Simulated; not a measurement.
# ZrSc2: one candidate of a structure search, part 2 of 4

Aim: relax a trial structure of ZrSc2 and see where it ends.

DFT PBE, scalar-relativistic, plane waves, PAW. The steps go on from the part before.

## 4. Full relaxation

input.yaml reads:

```yaml
crystal:
  lattice:
    - [0.0, 4.10067452, 4.10067452]
    - [4.10067452, 0.0, 4.10067452]
    - [4.10067452, 4.10067452, 0.0]
  atoms:
    - { symbol: Zr, position: [0.5, 0.5, 0.5], spin: 1.1 }
    - { symbol: Zr, position: [0.75, 0.75, 0.75], spin: 1.1 }
    - { symbol: Sc, position: [0.125, 0.125, 0.125], spin: 0.27 }
    - { symbol: Sc, position: [0.625, 0.125, 0.125], spin: 0.27 }
    - { symbol: Sc, position: [0.125, 0.125, 0.625], spin: 0.27 }
    - { symbol: Sc, position: [0.125, 0.625, 0.125], spin: 0.27 }
basis:
  ecutwfc: 420
kpoints:
  mp_grid: { grid: [8, 8, 8] }
hamiltonian:
  xc: pbe
scf:
  occupations: { method: gaussian, width: 0.1 }
output:
  forces: true
  stress: true
  eigenvalues: true
  populations: true
  write_density: true
  write_potential: true
  elf: true
  volumetric_format: npy
magnetization:
  spin_polarized: true
relax:
  adjacent_minimum: "off"
  f_tol: 0.01
  max_steps: 80
  cell: { stress_tol: 0.05 }
```

Started as:

```sh
dft run input.yaml --threads 1 --pin off --max-ram 2048MiB --backend cpu --events-out ev --progress --plain --runs-dir out
```

The log of the run:

```text
Warning: RAYON_NUM_THREADS=1 ignored (pool sized by the plan → 1); use --threads N
Engine: dft, x86_64-unknown-linux-gnu
Pseudopotentials: kind: paw
Pseudopotential: Zr, paw, valence charge 12, recommended cutoff 420 eV (normal), Zr.paw
Pseudopotential: Sc, paw, valence charge 11, recommended cutoff 420 eV (normal), Sc.paw
Functional definition: PBE
  parameter kappa = 0.804
  parameter beta = 0.06672455060314922
  exchange = pbe_x(kappa = kappa, mu = beta*pi^2/3)
  correlation = pbe_c(beta = beta)
Crystal: 6 atoms, lattice volume = 137.910 Å³
Basis set: ecut = 420 eV, 2733 PW (Γ), exchange–correlation on 80×80×80 points (8 copies of the dense FFT grid, shifted against one another)
Bands: 43, of which v1, the nominal top of the filled ones, is band 34 counted from 1 (33 counted from 0)
Symmetry: 48 space group operations
Space group: Fd-3m (ITA 227), of the structure as read, at distance tolerance 5.2e-5 Å
Magnetic group: BNS 227.128 (UNI 1630), of the structure as read, at distance tolerance 5.2e-5 Å
k-points: 29 of 512
Non-local potential: Zr, projectors of the file, l = 0: 3, l = 1: 2, l = 2: 2, l = 3: 2
Non-local potential: Sc, projectors of the file, l = 0: 3, l = 1: 2, l = 2: 3, l = 3: 1
PAW form: soft (Blöchl's): semilocal exchange-correlation on the pseudo side does not see the compensation charge
PAW one-centre angular grid: Zr, 590 points (default); XC on 64 Gauss nodes
PAW one-centre angular grid: Sc, 590 points (default); XC on 64 Gauss nodes
Initial density: superposition of atomic densities (chi_scale 0.1, normalization cell)
Starting moments: Σ|m| = 3.28 μB on 6 of 6 sites
Initial wavefunctions: pseudopotential atomic-orbital guess
Functional: x = pbe(κ = 0.804, μ = 0.2195149727645171), c = pbe(β = 0.06672455060314922)
SCF iter   1: F=—  HF=-16908.172886 eV  |F-HF|=—  |Δ(HF+E_count)|=         —  Δρ=2.02e-2 (↑2.02e-2 ↓1.03e-2)  dr2=2.51e0  dr2_m=6.06e-2  M=3.980 μB ∫|m|=3.980 μB  β_m=0.30  ethr=3.10e-3  ⟨swp⟩=5.7  Hψ=9989  notcnv=0
Mixer restart at iter 1: flushing history
preconditioner: auto → Kerker (q_TF=auto, 2.425 Å⁻¹)  [metal: Δε(μ)=0.006 eV  Ē_g=2.436 eV  σ=0.100 eV  W_gap=0.04  n_scr=26 (ndim 8)  ℏωp=14.1 eV  f_vac=0.000  D(μ)=14.02/eV (n_scr^D=168)]
spin=Collinear: Kerker preconditioning applied to the charge; magnetization (m = ρ↑ − ρ↓) channel mixes plain (no charge-response kernel on spin).
SCF iter   2: F=—  HF=-16908.478940 eV  |F-HF|=—  |Δ(HF+E_count)|=   3.06e-1  Δρ=1.49e-2 (↑1.49e-2 ↓8.39e-3)  dr2=1.42e0  dr2_m=3.15e-2  M=4.164 μB ∫|m|=4.164 μB  β_m=0.65  ethr=3.10e-3  ⟨swp⟩=1.7  Hψ=3116  notcnv=0  defer=62
SCF iter   3: F=—  HF=-16908.606554 eV  |F-HF|=—  |Δ(HF+E_count)|=   1.28e-1  Δρ=3.32e-3 (↑3.32e-3 ↓1.62e-3)  dr2=3.33e-2  dr2_m=3.93e-3  M=4.686 μB ∫|m|=4.686 μB  β_m=0.82  ethr=2.09e-3  ⟨swp⟩=2.9  Hψ=3643  notcnv=0  defer=84
SCF iter   4: F=—  HF=-16908.685977 eV  |F-HF|=—  |Δ(HF+E_count)|=         —  Δρ=1.43e-3 (↑1.43e-3 ↓1.31e-3)  dr2=2.85e-3  dr2_m=1.80e-3  M=4.885 μB ∫|m|=4.885 μB  β_m=0.82  ethr=4.90e-5  ⟨swp⟩=2.5  Hψ=5065  notcnv=0  defer=76
Mixer restart at iter 4: flushing history
SCF iter   5: F=—  HF=-16908.690309 eV  |F-HF|=—  |Δ(HF+E_count)|=   4.33e-3  Δρ=8.37e-4 (↑8.20e-4 ↓8.37e-4)  dr2=6.97e-4  dr2_m=7.54e-4  M=5.021 μB ∫|m|=5.021 μB  β_m=0.91  ethr=4.19e-6  ⟨swp⟩=2.0  Hψ=3326  notcnv=0  defer=76
SCF iter   6: F=—  HF=-16908.692008 eV  |F-HF|=—  |Δ(HF+E_count)|=   1.70e-3  Δρ=2.49e-4 (↑2.49e-4 ↓2.27e-4)  dr2=6.43e-5  dr2_m=6.08e-5  M=5.165 μB ∫|m|=5.165 μB  β_m=0.96  ethr=1.03e-6  ⟨swp⟩=2.5  Hψ=4334  notcnv=0  defer=76
SCF iter   7: F=—  HF=-16908.692154 eV  |F-HF|=—  |Δ(HF+E_count)|=   1.46e-4  Δρ=9.21e-5 (↑9.21e-5 ↓9.19e-5)  dr2=7.52e-6  dr2_m=9.13e-6  M=5.207 μB ∫|m|=5.207 μB  β_m=0.98  ethr=9.45e-8  ⟨swp⟩=2.0  Hψ=4327  notcnv=0  defer=76
SCF iter   8: F=—  HF=-16908.692187 eV  |F-HF|=—  |Δ(HF+E_count)|=   3.23e-5  Δρ=4.06e-5 (↑4.06e-5 ↓2.65e-5)  dr2=3.42e-6  dr2_m=1.15e-6  M=5.225 μB ∫|m|=5.225 μB  β_m=0.99  ethr=1.11e-8  ⟨swp⟩=2.0  Hψ=4316  notcnv=0  defer=76
SCF iter   9: F=—  HF=-16908.692190 eV  |F-HF|=—  |Δ(HF+E_count)|=   3.20e-6  Δρ=1.88e-5 (↑1.47e-5 ↓1.88e-5)  dr2=2.52e-6  dr2_m=6.20e-8  M=5.229 μB ∫|m|=5.229 μB  β_m=0.85  ethr=5.03e-9  ⟨swp⟩=2.5  Hψ=4261  notcnv=0  defer=76
SCF iter  10: F=—  HF=-16908.692191 eV  |F-HF|=—  |Δ(HF+E_count)|=   1.11e-6  Δρ=8.32e-6 (↑3.99e-6 ↓8.32e-6)  dr2=1.84e-7  dr2_m=3.72e-8  M=5.230 μB ∫|m|=5.230 μB  β_m=0.93  ethr=3.70e-9  ⟨swp⟩=2.1  Hψ=3240  notcnv=0  defer=76
SCF iter  11: F=—  HF=-16908.692191 eV  |F-HF|=—  |Δ(HF+E_count)|=   2.25e-7  Δρ=1.87e-6 (↑1.87e-6 ↓1.53e-6)  dr2=7.12e-9  dr2_m=2.24e-9  M=5.232 μB ∫|m|=5.232 μB  β_m=0.96  ethr=2.71e-10  ⟨swp⟩=2.0  Hψ=3675  notcnv=0  defer=76
SCF iter  12: F=-16908.692191 eV  HF=-16908.692191 eV  |F-HF|=1.20e-10  |Δ(HF+E_count)|=   1.28e-8  Δρ=3.55e-7 (↑2.75e-7 ↓3.55e-7)  dr2=6.60e-10  dr2_m=1.78e-11  M=5.231 μB ∫|m|=5.231 μB  ethr=1.05e-11  ⟨swp⟩=9.9  Hψ=13922  notcnv=0
SCF 1 converged in 12 iterations: F = -16908.692191 eV  dr2 = 6.60e-10
relax step   1: F+E_penalty+E_count = -16908.69219133 eV  Δ(F+E_penalty+E_count) = +0.000e0 eV  max|allowed force component| = 2.506e-18 eV/Å  Δτ_max = 0.0000 Å  P = +5.186 GPa  Ω = 137.910 Å³  (12 SCF iters, dr2 threshold 1.00e-7 eV, accepted)
[... 17 lines left out ...]
relax step   2: F+E_penalty+E_count = -16908.83742539 eV  Δ(F+E_penalty+E_count) = -1.452e-1 eV  max|allowed force component| = 8.384e-18 eV/Å  Δτ_max = 0.0000 Å  P = -1.949 GPa  Ω = 154.678 Å³  energy of the carried Pulay correction = -2.397e-3 eV  (8 SCF iters, dr2 threshold 6.00e-7 eV, accepted)
[... 14 lines left out ...]
relax step   3: F+E_penalty+E_count = -16908.87014357 eV  Δ(F+E_penalty+E_count) = -3.272e-2 eV  max|allowed force component| = 1.060e-17 eV/Å  Δτ_max = 0.0000 Å  P = -0.080 GPa  Ω = 149.707 Å³  energy of the carried Pulay correction = -1.733e-3 eV  (8 SCF iters, dr2 threshold 6.00e-7 eV, accepted)
[... 11 lines left out ...]
relax step   4: F+E_penalty+E_count = -16908.87022118 eV  Δ(F+E_penalty+E_count) = -7.760e-5 eV  max|allowed force component| = 1.234e-17 eV/Å  Δτ_max = 0.0000 Å  P = +0.002 GPa  Ω = 149.502 Å³  energy of the carried Pulay correction = -1.705e-3 eV  (6 SCF iters, dr2 threshold 1.58e-8 eV, accepted)
[... 13 lines left out ...]
relax step   5: F+E_penalty+E_count = -16908.87185906 eV  Δ(F+E_penalty+E_count) = -1.638e-3 eV  max|allowed force component| = 1.156e-17 eV/Å  Δτ_max = 0.0000 Å  P = -0.001 GPa  Ω = 149.502 Å³  stress off target by 1.27e-3 GPa  SCF on the basis re-selected at this cell (its energy is not comparable with the rows above)  (8 SCF iters)
basis re-selected at this cell: Δ(F+E_penalty+E_count) = -1.638e-3 eV, ΔP = -0.003 GPa vs the last step (what re-selecting the basis moved, of the pressure what is left beyond the Pulay correction that the steps carried, after the strain that the cell walked since its last selection, with what the two solves' SCF thresholds leave and, on support functions, any second-order correction that the steps lacked; it is no measure of the basis error at this ecutwfc). This SCF's stress stands 1.27e-3 GPa from its target on what of the cell is left free (relax.cell.stress_tol is 5.00e-2 GPa) and its largest allowed force component is 1.16e-17 eV/Å (relax.f_tol is 1.00e-2 eV/Å): within both
SCF converged after 8 iterations
Magnetization: 6.0214 μB (37.0107 up, 30.9893 down)
Absolute magnetization: 6.0214 μB (∫|ρ↑−ρ↓|, with the PAW one-centre terms)
Spin contamination: 0.0218 ħ² per cell (⟨S²⟩ above its minimum at these occupations)
Per-site moments (μB) at R_I (Å): [(1.1142984882700333, 1.4407866026307272), (1.1142984882700322, 1.4407866026307268), (0.3678896771724563, 1.2287069431857491), (0.36788967717245596, 1.2287069431857491), (0.36788967717245596, 1.2287069431857491), (0.36788967717245635, 1.2287069431857491)]
Free energy (F): -16908.871859 eV
Harris-Foulkes:  -16908.871859 eV  (|F-HF|=3.64e-12)
Internal energy: -16908.830360 eV  (E = F + TS)
E sigma→0 (E₀):  -16908.851110 eV
Entropy (-TS):   -0.041499 eV (-6.916 meV/atom)
Fermi energy:    10.338222 eV
--- Per-component energies (eV) ---
  E_band       = -905.218905
  E_kinetic    = 1704.755131
  E_local      = -4796.587806  (includes V_loc(G=0)·N_el)
  E_nonlocal   = 495.906107
  E_hartree    = 1606.131824
  E_xc         = -738.012505
  E_vxc        = -894.978991  (∫ρ·V_xc dr)
  E_paw        = -9731.000073  (= ΣΔE_a)
  E_vpaw       = -626.577036  (= ΣTr[D̂ρ^β])
  E_aug_tail   = 0.000092  (compensation charges beyond the density's cutoff)
  E_ewald      = -5450.023129
  E_smearing   = -0.041499  (= −TS)
  E_closure    = 0.000000  (closes the sum)
  Σ components = -16908.871859   (vs F -16908.871859, Δ=0.00e0)
--- Forces (eV/Å), atoms counted from 1 ---
  atom   1  Zr     0.00000000     0.00000000     0.00000000
  atom   2  Zr    -0.00000000    -0.00000000    -0.00000000
  atom   3  Sc     0.00000000    -0.00000000     0.00000000
  atom   4  Sc     0.00000000     0.00000000    -0.00000000
  atom   5  Sc     0.00000000    -0.00000000    -0.00000000
  atom   6  Sc     0.00000000    -0.00000000    -0.00000000
  max |Σ_I F_I| component: 3.47e-18 eV/Å
--- Stress (GPa, compression-positive) ---
       -0.001268       0.000000       0.000000
        0.000000      -0.001268       0.000000
        0.000000      -0.000000      -0.001268
  P = ⅓ Tr σ = -0.0013 GPa (-0.013 kbar)
--- Band table (eV; the first three rows and the last of 58) ---
  k-point 0 ↑: bands = ["-39.0464", "-38.9662", "-38.9573", "-38.9192", "-38.9192", "-38.9192", "-18.1383", "-17.8285", "-17.8285", "-17.8285", "-17.7187", "-17.7187", "-17.4521", "-17.4521", "-17.4521", "-17.3336", "-17.3336", "-17.3336", "-17.0218", "-17.0218", "-17.0218", "-16.9277", "-16.9277", "-16.9277", "4.7778", "8.1065", "8.6567", "8.6567", "8.6567", "9.4438", "9.4438", "9.4438", "9.5405", "9.5405", "9.8943", "9.8943", "9.8943", "10.6232", "10.6232", "11.6192", "11.8696", "11.8696", "11.8696"]
[... 3 lines left out ...]
--- Relaxed structure (4 steps of the walk, 4 accepted, 1 SCFs on fresh bases) ---
  F+E_penalty+E_count = -16908.87185906 eV   max|allowed force component| = 1.156e-17 eV/Å   (the final SCF, on the basis selected at the relaxed cell)
  cell:  # Å, volume = 149.5024 Å³
    - [-9.044285358389672e-34, 4.212494601782484, 4.212494601782484]
    - [4.212494601782484, -4.1768118011841386e-34, 4.212494601782484]
    - [4.212494601782484, 4.212494601782484, -2.0112786872035134e-34]
  atoms:
    - { symbol: Zr, position: [0.5, 0.5, 0.5] }
    - { symbol: Zr, position: [0.7500000000000001, 0.7500000000000001, 0.7500000000000001] }
    - { symbol: Sc, position: [0.125, 0.125, 0.125] }
    - { symbol: Sc, position: [0.625, 0.125, 0.125] }
    - { symbol: Sc, position: [0.125, 0.125, 0.625] }
    - { symbol: Sc, position: [0.125, 0.625, 0.125] }
--- Löwdin populations: 6 sites ---
  site symbol       q [e]    m [muB]
     0     Zr     11.8882     1.5587
     1     Zr     11.8882     1.5587
     2     Sc     10.8570     0.5905
     3     Sc     10.8570     0.5905
     4     Sc     10.8570     0.5905
     5     Sc     10.8570     0.5905
  spilling = 0.011696 (of n_electrons = 68.000000)
```

Wall time 74 s (1 thread of Intel Xeon 6975P-C (Granite Rapids), shared host); peak memory 0.7 GiB.

Step by step:

| step | E - E(step 1) (eV/cell) | largest force component (eV/Å) | pressure (GPa) | volume (Å³) |
| --- | --- | --- | --- | --- |
| 1 | 0.0000 | 0.0000 | 5.19 | 137.91 |
| 2 | -0.1452 | 0.0000 | -1.95 | 154.68 |
| 3 | -0.1780 | 0.0000 | -0.08 | 149.71 |
| 4 | -0.1780 | 0.0000 | 0.00 | 149.50 |
| 5 | -0.1797 | 0.0000 | 0.00 | 149.50 |

Step 1 is the start. Step 5 repeats the geometry before it on a plane-wave basis chosen anew for that cell, so its energy need not be comparable with the rows above.

Lengths and angles in the start's conventional setting:

|  | before | after | change |
| --- | --- | --- | --- |
| a (Å) | 8.201 | 8.425 | +2.7 % |
| b (Å) | 8.201 | 8.425 | +2.7 % |
| c (Å) | 8.201 | 8.425 | +2.7 % |
| volume (Å³/atom) | 22.99 | 24.92 | +8.4 % |
| shortest distance (Å) | 2.900 | 2.979 | +2.7 % |
| space group (0.01 Å) | Fd-3m | Fd-3m | same |

Forces and stress were held to the start's 48 operations: a distortion of lower symmetry was not tested.

Site by site:

| atom | moment in the atom's sphere (μB) | Löwdin electrons |
| --- | --- | --- |
| Zr1 | 1.11 | 11.89 |
| Zr2 | 1.11 | 11.89 |
| Sc3 | 0.37 | 10.86 |
| Sc4 | 0.37 | 10.86 |
| Sc5 | 0.37 | 10.86 |
| Sc6 | 0.37 | 10.86 |

The Löwdin counts miss 0.80 of the 68 electrons, which the atomic orbitals do not span, so they are no charges.

Axes a, b and c in the maps are those of this run's conventional cell (a, b, c = 8.425, 8.425, 8.425 Å).

Density in a lattice plane of the grid's cell (edges 8.42 and 8.42 Å, at 0.125 of the third edge), which holds Sc.

Ten even steps from '0' (0.11 e/Å³) to '9' (7.05 e/Å³):
```
000000000000000000002320
000000000000000000027972
000000000000000000027972
000000000000000000002320
000000000000000000000000
000000000000002320000000
000000000000027972000000
000000000000027972000000
000000000000002320000000
000000000000000000000000
000000002320000000000000
000000027972000000000000
000000027972000000000000
000000002320000000000000
000000000000000000000000
002320000000000000000000
027972000000000000000000
027972000000000000000000
002320000000000000000000
000000000000000000000000
```
Columns run along the first of these edges and rows up along the second, over one cell in 24 and 20 even steps from the bottom left corner. Atoms in the plane (fractional): Sc at (0.12, 0.12), Sc at (0.62, 0.62), Sc at (0.37, 0.37), Sc at (0.87, 0.87).

ELF in the same plane.

Values, 12 rows by 12 columns:
```
0.11 0.57 0.54 0.47 0.44 0.19 0.16 0.25 0.56 0.15 0.71 0.67
0.11 0.54 0.24 0.16 0.19 0.44 0.48 0.56 0.60 0.14 0.71 0.71
0.32 0.47 0.15 0.29 0.16 0.47 0.32 0.15 0.14 0.15 0.14 0.15
0.48 0.44 0.19 0.15 0.24 0.54 0.11 0.71 0.71 0.14 0.60 0.56
0.16 0.19 0.44 0.47 0.54 0.57 0.11 0.67 0.71 0.15 0.56 0.25
0.31 0.16 0.48 0.32 0.11 0.11 0.15 0.11 0.11 0.32 0.48 0.16
0.16 0.25 0.56 0.15 0.71 0.67 0.11 0.57 0.54 0.47 0.44 0.19
0.48 0.56 0.60 0.14 0.71 0.71 0.11 0.54 0.24 0.16 0.19 0.44
0.32 0.15 0.14 0.15 0.14 0.15 0.32 0.47 0.15 0.29 0.16 0.47
0.11 0.71 0.71 0.14 0.60 0.56 0.48 0.44 0.19 0.15 0.24 0.54
0.11 0.67 0.71 0.15 0.56 0.25 0.16 0.19 0.44 0.47 0.54 0.57
0.15 0.11 0.11 0.32 0.48 0.16 0.31 0.16 0.48 0.32 0.11 0.11
```
Columns run along the first of these edges and rows up along the second, over one cell in 12 and 12 even steps from the bottom left corner. Atoms in the plane (fractional): Sc at (0.12, 0.12), Sc at (0.62, 0.62), Sc at (0.37, 0.37), Sc at (0.87, 0.87).

Both are smooth fields of the valence electrons: close to the nuclei they are not physical.

Spin density (up less down) in a lattice plane of the grid's cell (edges 8.42 and 8.42 Å, at 0.125 of the third edge), which holds Sc.

Ten even steps from ' ' (0.02 e/Å³) to '@' (0.17 e/Å³):
```
    ................::::::::::....      ::==..  
  ......................::::..........--##@@**::
..........::::::....................  ::**@@##--
    ....::::::::::................      ..==::  
    ....::------::....        ..          ..    
........::::::::::....      ::==..      ........
..........::::::..........--##@@**::  ..........
::......................  ::**@@##--..........::
::::::................      ..==::      ....::::
----::....        ..          ..        ....::--
::::::....      ::==..      ................::::
::::..........--##@@**::  ......................
............  ::**@@##--..........::::::........
..........      ..==::      ....::::::::::......
      ..          ..        ....::------::....  
    ::==..      ................::::::::::....  
..--##@@**::  ....................::::::........
  ::**@@##--..........::::......................
    ..==::      ....::::::::::................  
      ..        ....::------::....        ..    
```
Columns run along the first of these edges and rows up along the second, over one cell in 24 and 20 even steps from the bottom left corner. Atoms in the plane (fractional): Sc at (0.12, 0.12), Sc at (0.62, 0.62), Sc at (0.37, 0.37), Sc at (0.87, 0.87).

Maxima of ELF outside the ion cores: 0.75 between the atoms, 1.8 Å from Sc.

[end of part 2 of 4]
